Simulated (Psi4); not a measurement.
**B2PLYP/6-31G(d) (density fitting for correlation, spherical functions) run of C2H3BrO (acetyl bromide)**

What is the energy change on altering one bond length of C2H3BrO (acetyl bromide) at B2PLYP/6-31G* (density fitting for correlation, spherical functions)? The job is set up through a Python script.

The results are computed with Psi4 1.11.

6 further runs of the same task are left out: 3 that didn't finish, 3 set aside as unsound or not needed.

## (1) Starting point

The species is C2H3BrO (7 atoms), meant as a singlet with charge 0. As SMILES, `CC(=O)Br`. The shape is that of a PBE0-D4/def2-TZVP optimisation.

Bond lengths: C1–C2 1.490 Å, C2–O3 1.176 Å, C2–Br4 1.977 Å, C1–H5 1.089 Å, C1–H6 1.091 Å, C1–H7 1.091 Å. Angles: C1–C2–O3 128.3°, C1–C2–Br4 111.6°, O3–C2–Br4 120.1°, C2–C1–H5 109.4°, C2–C1–H6 109.3°, C2–C1–H7 109.3°, H5–C1–H6 110.7°, H5–C1–H7 110.7°, H6–C1–H7 107.4°.

## (2) The energy at B2PLYP/6-31G(d) (density fitting for correlation, spherical functions)

run.py reads:

```python
import psi4

psi4.set_memory(1600000000)
psi4.set_num_threads(1)
psi4.core.set_output_file('run.log', False)

mol = psi4.geometry("""
0 1
C      0.59945892     1.11295420     0.42258056
C     -0.65426098    -1.38214569     0.06117043
O     -1.15178807    -2.90877983     1.59632725
Br    -1.49662530    -1.98863439    -3.52774073
H      1.03377468     1.37623084     2.41781009
H     -0.64868629     2.60719844    -0.25602010
H      2.31816483     1.18315753    -0.71412750
units bohr
symmetry c1
no_reorient
no_com
""")

psi4.set_options({
    'basis': '6-31G*',
    'puream': True,
    'e_convergence': 1e-09,
    'd_convergence': 1e-08,
    'scf_type': 'pk',
    'dft_radial_points': 99,
    'dft_spherical_points': 590,
    'num_frozen_docc': 12,
})

energy_value, wavefunction = psi4.energy('B2PLYP', molecule=mol, return_wfn=True)
print(f'B2PLYP energy: {energy_value:.10f} Eh')
```

The run is started by

```sh
$ python run.py
```

run.log:

```text
[...]
  Running in c1 symmetry.
[...]
  Nuclear repulsion =  229.004579660517550
[...]
  Multiplicity = 1
[...]
  Nalpha       = 29
  Nbeta        = 29
[...]
    Number of basis functions: 80
[...]
   @RKS iter   1: -2725.96447460804120   -1.75015e+00   1.74910e-02 DIIS/ADIIS
[...]
   @RKS iter  12: -2726.31563302805171    1.36424e-12   4.71984e-09 DIIS
[...]
    Orbital Energies [Eh]
    ---------------------
    Doubly Occupied:
       1A   -485.828121     2A    -63.623541     3A    -57.250042
       4A    -57.247801     5A    -57.247522     6A    -19.787351
       7A    -10.791160     8A    -10.657501     9A     -9.182434
      10A     -6.921079    11A     -6.911731    12A     -6.910766
      13A     -2.860225    14A     -2.857314    15A     -2.856441
      16A     -2.848204    17A     -2.848184    18A     -1.255670
      19A     -0.923626    20A     -0.863079    21A     -0.649711
      22A     -0.569504    23A     -0.560486    24A     -0.551874
      25A     -0.487890    26A     -0.468530    27A     -0.355729
      28A     -0.350492    29A     -0.342683
[...]
  @RKS Final Energy: -2726.31563302805171
   => Energetics <=
    Nuclear Repulsion Energy =            229.0045796605175497
    One-Electron Energy =               -4245.0146645573940987
    Two-Electron Energy =                1342.9070647968985668
    DFT Exchange-Correlation Energy =     -53.2126129280738667
    Empirical Dispersion Energy =           0.0000000000000000
    VV10 Nonlocal Energy =                  0.0000000000000000
    Total Energy =                      -2726.3156330280512520
[...]
 Multipole Moments:
 ------------------------------------------------------------------------------------
     Multipole            Electronic (a.u.)      Nuclear  (a.u.)        Total (a.u.)
 ------------------------------------------------------------------------------------
 L = 1.  Multiply by 2.5417464519 to convert [e a0] to [Debye]
 Dipole X            :         59.7410104          -59.2217492            0.5192612
 Dipole Y            :         90.3404730          -89.3210044            1.0194686
 Dipole Z            :        106.5437161         -106.3501391            0.1935770
 Magnitude           :                                                    1.1603536
[...]
```

The script printed:

```text
B2PLYP energy: -2726.5404139107 Eh
```

Run time: 17 s. Hardware: 1 thread of AMD EPYC 7R43 (Zen 3), shared host; peak memory 0.99 GiB.

## (3) The distorted shape

job.py reads:

```python
import psi4

psi4.set_memory('1600 MB')
psi4.set_num_threads(1)
psi4.core.set_output_file('output.dat', False)

m = psi4.geometry("""
C      0.515371     0.351729     0.331352
C     -0.148069    -0.968621     0.140102
O     -0.411349    -1.776481     0.952472
Br    -0.593829    -1.289561    -1.759068
H      0.745201     0.491049     1.387182
H     -0.343270     1.379670    -0.135480
H      1.424871     0.388879    -0.270168
units angstrom
symmetry c1
no_reorient
no_com
""")

options = {'basis': '6-31G*', 'puream': True, 'e_convergence': 1e-09, 'd_convergence': 1e-08, 'scf_type': 'pk', 'dft_radial_points': 99, 'dft_spherical_points': 590, 'num_frozen_docc': 12}
psi4.set_options(options)

energy_value, wavefunction = psi4.energy('B2PLYP', return_wfn=True)
print('E =', round(energy_value, 9))
```

The run is started by

```sh
$ python job.py
```

output.dat:

```text
[...]
  Running in c1 symmetry.
[...]
  Nuclear repulsion =  227.764215704872299
[...]
  Multiplicity = 1
[...]
  Nalpha       = 29
  Nbeta        = 29
[...]
    Number of basis functions: 80
[...]
   @RKS iter   1: -2725.91949122889764   -1.84474e+00   1.74623e-02 DIIS/ADIIS
[...]
   @RKS iter  12: -2726.27527209681284   -7.27596e-12   5.34719e-09 DIIS
[...]
    Orbital Energies [Eh]
    ---------------------
    Doubly Occupied:
       1A   -485.827728     2A    -63.623126     3A    -57.249648
       4A    -57.247379     5A    -57.247098     6A    -19.788794
       7A    -10.792945     8A    -10.686471     9A     -9.182003
      10A     -6.920714    11A     -6.911272    12A     -6.910294
      13A     -2.859856    14A     -2.856918    15A     -2.856034
      16A     -2.847710    17A     -2.847689    18A     -1.256993
      19A     -0.917789    20A     -0.855574    21A     -0.645695
      22A     -0.568518    23A     -0.561814    24A     -0.533290
      25A     -0.485144    26A     -0.437122    27A     -0.356747
      28A     -0.349793    29A     -0.341673
[...]
  @RKS Final Energy: -2726.27527209681284
   => Energetics <=
    Nuclear Repulsion Energy =            227.7642157048722993
    One-Electron Energy =               -4242.5704744475433472
    Two-Electron Energy =                1341.6983985186805057
    DFT Exchange-Correlation Energy =     -53.1674118728224769
    Empirical Dispersion Energy =           0.0000000000000000
    VV10 Nonlocal Energy =                  0.0000000000000000
    Total Energy =                      -2726.2752720968128415
[...]
 Multipole Moments:
 ------------------------------------------------------------------------------------
     Multipole            Electronic (a.u.)      Nuclear  (a.u.)        Total (a.u.)
 ------------------------------------------------------------------------------------
 L = 1.  Multiply by 2.5417464519 to convert [e a0] to [Debye]
 Dipole X            :         38.4160840          -37.8780352            0.5380489
 Dipole Y            :        115.8695585         -114.8731196            0.9964389
 Dipole Z            :         94.9474623          -94.7458526            0.2016097
 Magnitude           :                                                    1.1502320
[...]
```

On the terminal:

```text
E = -2726.502323808
```

Wall time 17 s (1 thread of AMD EPYC 7R43 (Zen 3), shared host); peak memory 0.98 GiB.

## (4) Summary of results

At B2PLYP/6-31G* (density fitting for correlation, spherical functions), 12 core orbitals frozen:

| quantity | value |
| --- | --- |
| first shape: total energy | -2726.54041 Eh |
| first shape: HOMO energy (SCF part's orbitals) | -9.32 eV |
| first shape: LUMO energy (SCF part's orbitals) | 0.76 eV |
| first shape: HOMO–LUMO gap (SCF part's orbitals) | 10.09 eV |
| distorted shape: total energy | -2726.50232 Eh |
| distorted shape: HOMO energy (SCF part's orbitals) | -9.30 eV |
| distorted shape: LUMO energy (SCF part's orbitals) | 0.33 eV |
| distorted shape: HOMO–LUMO gap (SCF part's orbitals) | 9.63 eV |
| energy change with the C1–H6 bond stretched from 1.091 to 1.418 Å | 1.036 eV |

**Reading.** With the C1–H6 bond stretched from 1.091 to 1.418 Å the energy rises by 1.04 eV (100 kJ/mol). The first shape isn't relaxed at this level, so the change isn't measured from a minimum.
